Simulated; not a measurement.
**Monolayer of GaN, 2 atoms, biaxial strain -2.0 %**

Aim: the perfect cell at several levels of theory (PBEsol, HSE06 and r²SCAN), as the reference that defects and stacks are counted from.

Method: density functional theory in the unnamed code, PAW datasets, plane waves.

## (1) The starting cell

2 atoms (1 Ga, 1 N); a = 3.119 Å, b = 3.119 Å, c = 15.000 Å, α = 90.00°, β = 90.00°, γ = 120.00°.

Plan of the steps: (2) PBEsol relaxation at a 9×9×1 mesh, on 1 × data-centre GPU with 2 threads; (3) HSE06 single point at a 6×6×1 mesh, on 1 × data-centre GPU with 2 threads; (4) r²SCAN single point at a 6×6×1 mesh, on 1 × data-centre GPU with 2 threads.

As a file:

```xyz
2
Lattice="3.1189 0.0000 0.0000 -1.5595 2.7010 0.0000 0.0000 0.0000 15.0000" Properties=species:S:1:pos:R:3 pbc="T T T"
Ga    0.0000    1.8007    7.5000
N     1.5595    0.9003    7.5000
```

## (2) Relaxation of the positions (PBEsol)

File in.yaml:

```yaml
crystal:
  lattice:
    - [3.118899, 0.000000, 0.000000]
    - [-1.559450, 2.701046, 0.000000]
    - [0.000000, 0.000000, 15.000000]
  atoms:
    - { symbol: Ga, position: [0.333333, 0.666667, 0.500000] }
    - { symbol: N, position: [0.666667, 0.333333, 0.500000] }
kpoints:
  mp_grid: { grid: [9, 9, 1] }
hamiltonian:
  xc: pbesol
scf:
  occupations: { method: fermi_dirac, width: 0.01 }
relax:
  f_tol: 0.03
  max_steps: 80
  escape_saddle: false
  adjacent_minimum: "off"
output:
  forces: true
  eigenvalues: true
  populations: true
```

Standard output (excerpt; [...] marks lines left out):

```text
Pseudopotentials: kind: paw
Functional definition: PBEsol
[...]
Crystal: 2 atoms, lattice volume = 126.364 Å³
Basis set: ecut = 420 eV, 2475 PW (Γ), exchange–correlation on 48×48×216 points (8 copies of the dense FFT grid, shifted against one another)
Bands: 13, of which v1, the nominal top of the filled ones, is band 9 counted from 1 (8 counted from 0)
Symmetry: 12 space group operations
Space group: P-6m2 (ITA 187), of the structure as read, at distance tolerance 5.0e-5 Å
k-points: 12 of 81 (time reversal used)
[...]
SCF iter   1: F=—  HF=-4121.918855 eV  |F-HF|=—  |Δ(HF+E_count)|=         —  Δρ=6.35e-3  dr2=4.93e-2  ethr=1.77e-3  ⟨swp⟩=6.2  Hψ=972  notcnv=0
[...]
SCF iter   9: F=-4121.908366 eV  HF=-4121.908366 eV  |F-HF|=9.09e-13  |Δ(HF+E_count)|=  2.96e-10  Δρ=5.51e-9  dr2=3.03e-14  ethr=1.00e-12  ⟨swp⟩=1.0  Hψ=371  notcnv=0
[...]
relax step   1: F+E_penalty+E_count = -4121.90836630 eV  Δ(F+E_penalty+E_count) = +0.000e0 eV  max|allowed force component| = 2.591e-16 eV/Å  Δτ_max = 0.0000 Å  (9 SCF iters, accepted)
SCF converged after 9 iterations
Free energy (F): -4121.908366 eV
[...]
E sigma→0 (E₀):  -4121.908366 eV
Fermi energy:    -1.419227 eV
[...]
--- Forces (eV/Å), atoms counted from 1 ---
  atom   1  Ga    -0.00000000     0.00000000     0.00000000
  atom   2  N      0.00000000    -0.00000000    -0.00000000
[...]
--- Band table (eV; the first three rows and the last of 12) ---
  k-point 0: bands = ["-18.3857", "-16.1004", "-16.1004", "-15.7066", "-15.7066", "-15.0454", "-5.6326", "-2.8332", "-2.8332", "-0.0921", "2.2348", "2.4989", "3.7396"]
[...]
--- Relaxed structure (1 steps of the walk, 1 accepted, 0 SCFs on fresh bases) ---
  F+E_penalty+E_count = -4121.90836630 eV   max|allowed force component| = 2.591e-16 eV/Å
  atoms:
    - { symbol: Ga, position: [0.33333333333333326, 0.6666666666666664, 0.5] }
    - { symbol: N, position: [0.6666666666666665, 0.33333333333333326, 0.5] }
--- Löwdin populations: 2 sites ---
  site symbol       q [e]
     0     Ga     12.1350
     1      N      5.7960
  spilling = 0.003833 (of n_electrons = 18.000000)
```

It took 16 s on 1 × data-centre GPU with 2 threads, shared host; peak host memory 1.1 GiB.

## (3) HSE06 single point

Edit in.yaml of step 2 so:

```diff
@@ -9,12 +9,7 @@
 kpoints:
-  mp_grid: { grid: [9, 9, 1] }
+  mp_grid: { grid: [6, 6, 1] }
 hamiltonian:
-  xc: pbesol
+  xc: hse06
 scf:
   occupations: { method: fermi_dirac, width: 0.01 }
-relax:
-  f_tol: 0.03
-  max_steps: 80
-  escape_saddle: false
-  adjacent_minimum: "off"
 output:
@@ -23 +18,2 @@
   populations: true
+  eigenstates: { kpoints: [[0, 0, 0]], e_range: [-4.0, 4.0], localisation: true }
```

Standard output:

```text
[... 1 set-up line as earlier in the session ...]
Functional definition: HSE06
  parameter a = 0.25
  parameter omega = 0.11/bohr
  exchange = pbe_x - a*pbe_x_sr(omega) + a*exact_x_sr(omega)
  correlation = pbe_c
Crystal: 2 atoms, lattice volume = 126.364 Å³
Basis set: ecut = 420 eV, 2475 PW (Γ), exchange–correlation on 48×48×216 points (8 copies of the dense FFT grid, shifted against one another)
Bands: 13, of which v1, the nominal top of the filled ones, is band 9 counted from 1 (8 counted from 0)
[... 2 set-up lines as earlier in the session ...]
k-points: 7 of 36 (time reversal used)
Non-local potential: Ga, projectors of the file, l = 0: 2, l = 1: 2, l = 2: 3, l = 3: 1
Non-local potential: N, projectors of the file, l = 0: 2, l = 1: 2, l = 2: 1
PAW form: soft (Blöchl's): semilocal exchange-correlation on the pseudo side does not see the compensation charge
PAW frozen core: Ga, regenerated for the run's functional, and the local potential with it (the file was generated under x = pbe(κ = 0.804, μ = 0.2195149727645171), c = pbe(β = 0.06672455060314922))
PAW frozen core: N, regenerated for the run's functional, and the local potential with it (the file was generated under x = pbe(κ = 0.804, μ = 0.2195149727645171), c = pbe(β = 0.06672455060314922))
PAW one-centre angular grid: Ga, 590 points (default); XC on 64 Gauss nodes
PAW one-centre angular grid: N, 110 points (default); XC on 64 Gauss nodes
Initial density: superposition of atomic densities (neutral atoms: chi_scale 0, normalization atom), corrected by the library's trained network
Initial wavefunctions: pseudopotential atomic-orbital guess
Functional: x = pbe(κ = 0.804, μ = 0.2195149727645171), c = pbe(β = 0.06672455060314922), warm-up for x = pbe(κ = 0.804, μ = 0.2195149727645171) + 0.25 (exact − pbe) at short range (hse, ω = 0.20786987370883472 Å⁻¹), c = pbe(β = 0.06672455060314922); HSE06 as pw.x's `hse` composes it (authors' and Libxc's form: `xc: wpbeh`)
SCF iter   1: F=—  HF=-4167.104349 eV  |F-HF|=—  |Δ(HF+E_count)|=         —  Δρ=2.41e-3  dr2=4.78e-3  ethr=1.77e-3  ⟨swp⟩=12.9  Hψ=522  notcnv=0
preconditioner: auto → none  [insulator: Δε(μ)=2.561 eV  Ē_g=16.284 eV  σ=0.010 eV  W_gap=1.00  n_scr=8 (ndim 8)  ℏωp=14.0 eV  f_vac=0.736  D(μ)=0.00/eV (n_scr^D=0)]
SCF iter   2: F=—  HF=-4167.105417 eV  |F-HF|=—  |Δ(HF+E_count)|=   1.07e-3  Δρ=1.12e-3  dr2=1.29e-3  ethr=2.66e-5  ⟨swp⟩=6.3  Hψ=289  notcnv=0  defer=4
SCF iter   3: F=-4167.105819 eV  HF=-4167.105695 eV  |F-HF|=1.24e-4  |Δ(HF+E_count)|=   2.78e-4  Δρ=5.52e-4  dr2=2.13e-4  ethr=7.18e-6  ⟨swp⟩=5.3  Hψ=269  notcnv=0  defer=1
SCF 1 stopped early in 3 iterations: F = -4167.105819 eV  dr2 = 2.13e-4
Initial density: handed on by an earlier stage of this run
Initial wavefunctions: those handed on with the density
Functional: x = pbe(κ = 0.804, μ = 0.2195149727645171) + 0.25 (exact − pbe) at short range (hse, ω = 0.20786987370883472 Å⁻¹), c = pbe(β = 0.06672455060314922); HSE06 as pw.x's `hse` composes it (authors' and Libxc's form: `xc: wpbeh`)
Exchange kernel: α = 0.2500, screened, ω = 0.2079 Å⁻¹, Wigner–Seitz truncation, v(0) = 1037.5102 eV·Å³, q-mesh 6×6×1, nearest image of the exchange supercell L = 15.00 Å, pair-density grid 15×15×72, without the augmentation charges, whose exchange is taken in its separable form by FFT convolution over the k-point mesh (sized by the pseudopotential files, 20×20×108 at the most), smooth part of the [...]
Frozen-core exchange: fock
SCF iter   1: F=—  HF=-4167.559496 eV  |F-HF|=—  |Δ(HF+E_count)|=         —  Δρ=7.75e-3  dr2=3.69e-2  ethr=1.18e-5  ⟨swp⟩=11.0  Hψ=486  notcnv=0
preconditioner: auto → none  [insulator: Δε(μ)=3.866 eV  Ē_g=19.141 eV  σ=0.010 eV  W_gap=1.00  n_scr=8 (ndim 8)  ℏωp=14.0 eV  f_vac=0.736  D(μ)=0.00/eV (n_scr^D=0)]
SCF iter   2: F=—  HF=-4167.542437 eV  |F-HF|=—  |Δ(HF+E_count)|=   1.71e-2  Δρ=1.83e-3  dr2=2.65e-3  ethr=1.18e-5  ⟨swp⟩=6.1  Hψ=382  notcnv=0
SCF iter   3: F=—  HF=-4167.550377 eV  |F-HF|=—  |Δ(HF+E_count)|=   7.94e-3  Δρ=1.81e-3  dr2=1.91e-3  ethr=9.77e-6  ⟨swp⟩=4.4  Hψ=332  notcnv=0
SCF iter   4: F=—  HF=-4167.550045 eV  |F-HF|=—  |Δ(HF+E_count)|=   3.32e-4  Δρ=6.79e-4  dr2=2.97e-4  ethr=9.77e-6  ⟨swp⟩=4.4  Hψ=222  notcnv=0
SCF iter   5: F=—  HF=-4167.550069 eV  |F-HF|=—  |Δ(HF+E_count)|=   2.34e-5  Δρ=2.20e-4  dr2=9.07e-5  ethr=1.16e-6  ⟨swp⟩=4.9  Hψ=287  notcnv=0  defer=4
SCF iter   6: F=—  HF=-4167.550240 eV  |F-HF|=—  |Δ(HF+E_count)|=   1.71e-4  Δρ=1.51e-4  dr2=2.30e-5  ethr=3.82e-7  ⟨swp⟩=5.9  Hψ=325  notcnv=0  defer=4
iter 7 solved again at ethr=2.03e-9 eV; its pass at ethr=1.19e-7 eV (dr2=3.65e-7 eV) is discarded
SCF iter   7: F=-4167.550230 eV  HF=-4167.550230 eV  |F-HF|=1.53e-8  |Δ(HF+E_count)|=   9.34e-6  Δρ=1.82e-5  dr2=1.90e-6  ethr=2.03e-9  ⟨swp⟩=4.3  Hψ=445  notcnv=0  defer=4
SCF 2 stopped early in 7 iterations: F = -4167.550230 eV  dr2 = 1.90e-6
hybrid outer 1: dexx = +9.146e-3 eV, tail = 3.16e-5 eV
SCF iter   1: F=—  HF=-4167.549958 eV  |F-HF|=—  |Δ(HF+E_count)|=         —  Δρ=4.54e-5  dr2=2.50e-6  ethr=8.78e-7  ⟨swp⟩=7.3  Hψ=262  notcnv=0
preconditioner: auto → none  [insulator: Δε(μ)=3.841 eV  Ē_g=18.818 eV  σ=0.010 eV  W_gap=1.00  n_scr=8 (ndim 8)  ℏωp=14.0 eV  f_vac=0.737  D(μ)=0.00/eV (n_scr^D=0)]
SCF iter   2: F=—  HF=-4167.549957 eV  |F-HF|=—  |Δ(HF+E_count)|=   2.26e-7  Δρ=9.23e-6  dr2=1.08e-7  ethr=1.31e-8  ⟨swp⟩=3.7  Hψ=218  notcnv=0
SCF iter   3: F=-4167.549957 eV  HF=-4167.549957 eV  |F-HF|=3.70e-9  |Δ(HF+E_count)|=   1.62e-8  Δρ=2.63e-6  dr2=4.68e-8  ethr=3.41e-10  ⟨swp⟩=5.3  Hψ=302  notcnv=0  defer=3
SCF 3 converged in 3 iterations: F = -4167.549957 eV  dr2 = 4.68e-8
  Residual-converged pass: ⟨swp⟩=2.9  Hψ=163  notcnv=0  max |occ|·‖R‖ = 6.1e-6 eV (tolerance 6.7e-6 eV)  dr2=4.70e-8  dr2_onsite=8.24e-9  max |Δocc| = 0.0e0
[... from here the SCF cycle lines were not kept, up to the last twenty ...]
hybrid outer 2: dexx = +3.692e-7 eV, tail = 1.23e-7 eV, Δε = 6.03e-3 eV (about 4.63e-4 eV left of the loop's levels)
NSCF: frozen V_eff on 1 k-points
hybrid SCF converged: 2 outer / 10 inner (+3 warm-up), last move |dexx| = 3.69e-7 eV, tail = 1.23e-7 eV
Stability not checked: this state was not tested for a lower state beside it, because the functional holds exact exchange (a hybrid, or Hartree-Fock), whose exchange loop this test does not read (fock_operator; see scf.lower_state_search)
Free energy (F): -4167.549958 eV
Harris-Foulkes:  -4167.549958 eV  (|F-HF|=3.70e-9)
Internal energy: -4167.549958 eV  (E = F + TS)
E sigma→0 (E₀):  -4167.549958 eV
Fermi energy:    -1.469813 eV
--- Per-component energies (eV) ---
  E_band       = -258.653623
  E_kinetic    = 247.369780
  E_local      = -8913.906988  (includes V_loc(G=0)·N_el)
  E_nonlocal   = 473.482178
  E_hartree    = 4274.473232
  E_xc         = -103.671334
  E_vxc        = -107.051137  (∫ρ·V_xc dr)
  E_exx        = -61.965941  (= α·E_x^exact, valence–valence)
  E_paw        = -2083.307691  (= ΣΔE_a)
  E_vpaw       = -383.560995  (= ΣTr[D̂ρ^β])
  E_aug_tail   = -0.000075  (compensation charges beyond the density's cutoff)
  E_ewald      = 1999.886782
  E_core_change = 0.090099  (= ΣΔE_core)
  E_smearing   = -0.000000  (= −TS)
  E_closure    = 0.000000  (closes the sum)
  Σ components = -4167.549958   (vs F -4167.549958, Δ=9.09e-13)
--- Forces (eV/Å), atoms counted from 1 ---
  atom   1  Ga     0.00000000     0.00000000    -0.00000000
  atom   2  N     -0.00000000    -0.00000000     0.00000000
  max |Σ_I F_I| component: 1.11e-16 eV/Å
--- Band table (eV; the first three rows and the last of 7) ---
  k-point 0: bands = ["-20.6703", "-18.7904", "-18.7904", "-18.4670", "-18.4670", "-17.5046", "-6.4218", "-3.4499", "-3.4499", "0.4481", "2.3484", "2.5927", "3.9554"]
  k-point 1: bands = ["-20.4653", "-18.7815", "-18.7026", "-18.5058", "-18.4725", "-17.3173", "-5.9145", "-5.4238", "-4.0575", "1.4940", "2.7837", "3.2741", "4.7439"]
  k-point 2: bands = ["-20.1469", "-18.6916", "-18.5802", "-18.5182", "-18.4833", "-16.6730", "-8.4633", "-5.1135", "-4.6550", "3.1070", "3.3352", "4.8625", "5.5063"]
  k-point 6: bands = ["-19.9473", "-18.6798", "-18.5955", "-18.5293", "-18.4280", "-15.6267", "-9.2902", "-8.1806", "-3.3943", "3.3027", "6.3146", "6.7994", "7.7048"]
--- Löwdin populations: 2 sites ---
  site symbol       q [e]
     0     Ga     12.0566
     1      N      5.8723
  spilling = 0.003947 (of n_electrons = 18.000000)
```

Wall time 29 s (1 × data-centre GPU with 2 threads, shared host); peak host memory 1.4 GiB.

Top filled level -3.394 eV, lowest empty level 0.448 eV: 3.84 eV apart at a 6×6×1 mesh.

Planar mean of the electrostatic potential energy along c, from the vacuum level:

```tsv
z (Å)	v (eV)
0.00	0.00
0.28	0.00
0.56	0.00
0.69	0.00
0.97	0.00
1.25	0.00
1.53	0.00
1.81	0.00
2.08	0.00
2.22	0.00
2.50	0.00
2.78	0.00
3.06	0.00
3.33	0.00
3.47	0.00
3.75	0.00
4.03	0.00
4.31	0.00
4.58	-0.01
4.72	-0.01
5.00	-0.03
5.28	-0.07
5.56	-0.16
5.83	-0.37
6.11	-0.85
6.25	-1.29
6.53	-3.01
6.81	-7.01
7.08	-13.25
7.36	-18.19
7.50	-18.91
7.78	-16.17
8.06	-10.01
8.33	-4.67
8.61	-1.95
8.75	-1.29
9.03	-0.56
9.31	-0.25
9.58	-0.11
9.86	-0.05
10.14	-0.02
10.28	-0.01
10.56	-0.01
10.83	0.00
11.11	0.00
11.39	0.00
11.53	0.00
11.81	0.00
12.08	0.00
12.36	0.00
12.64	0.00
12.78	0.00
13.06	0.00
13.33	0.00
13.61	0.00
13.89	0.00
14.17	0.00
14.31	0.00
14.58	0.00
14.86	0.00
```

The top filled level lies 5.97 eV and the lowest empty level 2.13 eV below the vacuum level.

## (4) r²SCAN on the same atoms

Edit in.yaml of step 3 so:

```diff
@@ -11,3 +11,3 @@
 hamiltonian:
-  xc: hse06
+  xc: r2scan
 scf:
```

Standard output:

```text
[... 1 set-up line as earlier in the session ...]
Functional definition: r2SCAN
  parameter k0 = 0.174
  parameter k1 = 0.065
  parameter a1 = 4.9479
  exchange = r2scan_x(k0 = k0, k1 = k1, a1 = a1)
  correlation = r2scan_c
Crystal: 2 atoms, lattice volume = 126.364 Å³
Basis set: ecut = 500 eV, 3211 PW (Γ), exchange–correlation on 96×96×480 points (64 copies of the dense FFT grid, shifted against one another)
Bands: 13, of which v1, the nominal top of the filled ones, is band 9 counted from 1 (8 counted from 0)
[... 2 set-up lines as earlier in the session ...]
k-points: 7 of 36 (time reversal used)
[... 3 set-up lines as earlier in the session ...]
PAW frozen core: Ga, regenerated for the run's functional (the file was generated under x = pbe(κ = 0.804, μ = 0.2195149727645171), c = pbe(β = 0.06672455060314922))
PAW frozen core: N, regenerated for the run's functional (the file was generated under x = pbe(κ = 0.804, μ = 0.2195149727645171), c = pbe(β = 0.06672455060314922))
PAW one-centre angular grid: Ga, 590 points (default); XC on 160 Gauss nodes
PAW one-centre angular grid: N, 302 points (default); XC on 160 Gauss nodes
[... 2 set-up lines as earlier in the session ...]
Functional: x = r2scan, c = r2scan; τ floored in thin density (d = 2e-4 eV/Å³)
SCF iter   1: F=—  HF=-4175.399753 eV  |F-HF|=—  |Δ(HF+E_count)|=         —  Δρ=5.92e-3  dr2=1.73e-2  dr2_τ=1.14e-1  ethr=1.77e-3  ⟨swp⟩=6.1  Hψ=552  notcnv=0
preconditioner: auto → none  [insulator: Δε(μ)=3.027 eV  Ē_g=17.256 eV  σ=0.010 eV  W_gap=1.00  n_scr=8 (ndim 8)  ℏωp=14.0 eV  f_vac=0.734  D(μ)=0.00/eV (n_scr^D=0)  ε∞_Penn≈1.7]
SCF iter   2: F=—  HF=-4175.421535 eV  |F-HF|=—  |Δ(HF+E_count)|=   2.18e-2  Δρ=2.10e-3  dr2=2.93e-3  dr2_τ=1.84e-4  ethr=9.63e-5  ⟨swp⟩=3.1  Hψ=267  notcnv=0
SCF iter   3: F=—  HF=-4175.421948 eV  |F-HF|=—  |Δ(HF+E_count)|=   4.13e-4  Δρ=1.50e-3  dr2=8.81e-4  dr2_τ=5.69e-5  ethr=1.63e-5  ⟨swp⟩=3.1  Hψ=202  notcnv=0
SCF iter   4: F=—  HF=-4175.422487 eV  |F-HF|=—  |Δ(HF+E_count)|=   5.38e-4  Δρ=7.33e-4  dr2=4.96e-4  dr2_τ=5.21e-5  ethr=4.89e-6  ⟨swp⟩=3.4  Hψ=184  notcnv=0
SCF iter   5: F=—  HF=-4175.422539 eV  |F-HF|=—  |Δ(HF+E_count)|=   5.23e-5  Δρ=9.53e-5  dr2=5.53e-6  dr2_τ=3.25e-7  ethr=2.76e-6  ⟨swp⟩=3.1  Hψ=161  notcnv=0
SCF iter   6: F=—  HF=-4175.422584 eV  |F-HF|=—  |Δ(HF+E_count)|=   4.52e-5  Δρ=2.78e-5  dr2=4.32e-7  dr2_τ=1.54e-8  ethr=3.07e-8  ⟨swp⟩=2.3  Hψ=183  notcnv=0
SCF iter   7: F=-4175.422585 eV  HF=-4175.422585 eV  |F-HF|=7.86e-9  |Δ(HF+E_count)|=   8.12e-7  Δρ=1.68e-6  dr2=1.28e-9  dr2_τ=5.01e-10  ethr=5.56e-10  ⟨swp⟩=8.6  Hψ=484  notcnv=0
SCF 1 converged in 7 iterations: F = -4175.422585 eV  dr2 = 1.28e-9
NSCF: frozen V_eff on 1 k-points
SCF converged after 7 iterations
Free energy (F): -4175.422585 eV
Harris-Foulkes:  -4175.422585 eV  (|F-HF|=7.86e-9)
Internal energy: -4175.422585 eV  (E = F + TS)
E sigma→0 (E₀):  -4175.422585 eV
Fermi energy:    -1.363892 eV
--- Per-component energies (eV) ---
  E_band       = -230.207803
  E_kinetic    = 247.415297
  E_local      = -8911.805270  (includes V_loc(G=0)·N_el)
  E_nonlocal   = 474.886553
  E_hartree    = 4271.160043
  E_xc         = -121.659730
  E_vxc        = -143.963802  (∫ρ·V_xc dr)
  E_paw        = -2134.623607  (= ΣΔE_a)
  E_vpaw       = -447.370237  (= ΣTr[D̂ρ^β])
  E_aug_tail   = -0.000018  (compensation charges beyond the density's cutoff)
  E_vtau       = 8.311057  (kinetic-family band-sum trace: ∫τ·v_τ [+ j·A + Jᵃ·Aᵃ] dr)
  E_ewald      = 1999.886782
  E_core_change = -0.682634  (= ΣΔE_core)
  E_smearing   = -0.000000  (= −TS)
  E_closure    = -0.000000  (closes the sum)
  Σ components = -4175.422585   (vs F -4175.422585, Δ=0.00e0)
--- Forces (eV/Å), atoms counted from 1 ---
  atom   1  Ga     0.00000000     0.00000000    -0.00000000
  atom   2  N      0.00000000    -0.00000000     0.00000000
  max |Σ_I F_I| component: 7.40e-17 eV/Å
--- Band table (eV; the first three rows and the last of 7) ---
  k-point 0: bands = ["-19.2570", "-16.5575", "-16.5575", "-16.1612", "-16.1612", "-15.5735", "-5.8199", "-2.9125", "-2.9125", "0.1638", "2.4764", "2.6662", "3.9752"]
  k-point 1: bands = ["-19.0180", "-16.5470", "-16.4587", "-16.2059", "-16.1673", "-15.4415", "-5.3334", "-4.8391", "-3.5058", "1.3037", "2.8631", "3.3219", "4.7185"]
  k-point 2: bands = ["-18.5834", "-16.4489", "-16.2907", "-16.2495", "-16.1796", "-14.9648", "-7.7220", "-4.5393", "-4.1240", "2.8588", "3.1378", "4.8926", "5.5984"]
  k-point 6: bands = ["-18.3027", "-16.4292", "-16.3095", "-16.2302", "-16.1360", "-14.0283", "-8.5454", "-7.4855", "-2.9013", "2.9615", "5.8289", "6.7118", "7.5288"]
--- Löwdin populations: 2 sites ---
  site symbol       q [e]
     0     Ga     12.0704
     1      N      5.8586
  spilling = 0.003947 (of n_electrons = 18.000000)
```

Run time: 18 s. Hardware: 1 × data-centre GPU with 2 threads, shared host; peak host memory 1.3 GiB.

Spacing of the frontier levels at a 6×6×1 mesh: 3.07 eV (-2.901 to 0.164 eV).

The top filled level lies 5.49 eV and the lowest empty level 2.43 eV below the vacuum level.

## (5) Outcome

| level | time | top filled to lowest empty (eV) | top filled below vacuum (eV) | energy (eV/atom) |
| --- | --- | --- | --- | --- |
| HSE06 | 29 s (GPU) | 3.84 | 5.97 | -2083.7750 |
| r²SCAN | 18 s (GPU) | 3.07 | 5.49 | -2087.7113 |

**In words.** At the same k points, r²SCAN gives a spacing 0.78 eV smaller than the 3.84 eV of HSE06. The HSE06 single point took about 1.6 times as long as the r²SCAN one on the same kind of device.
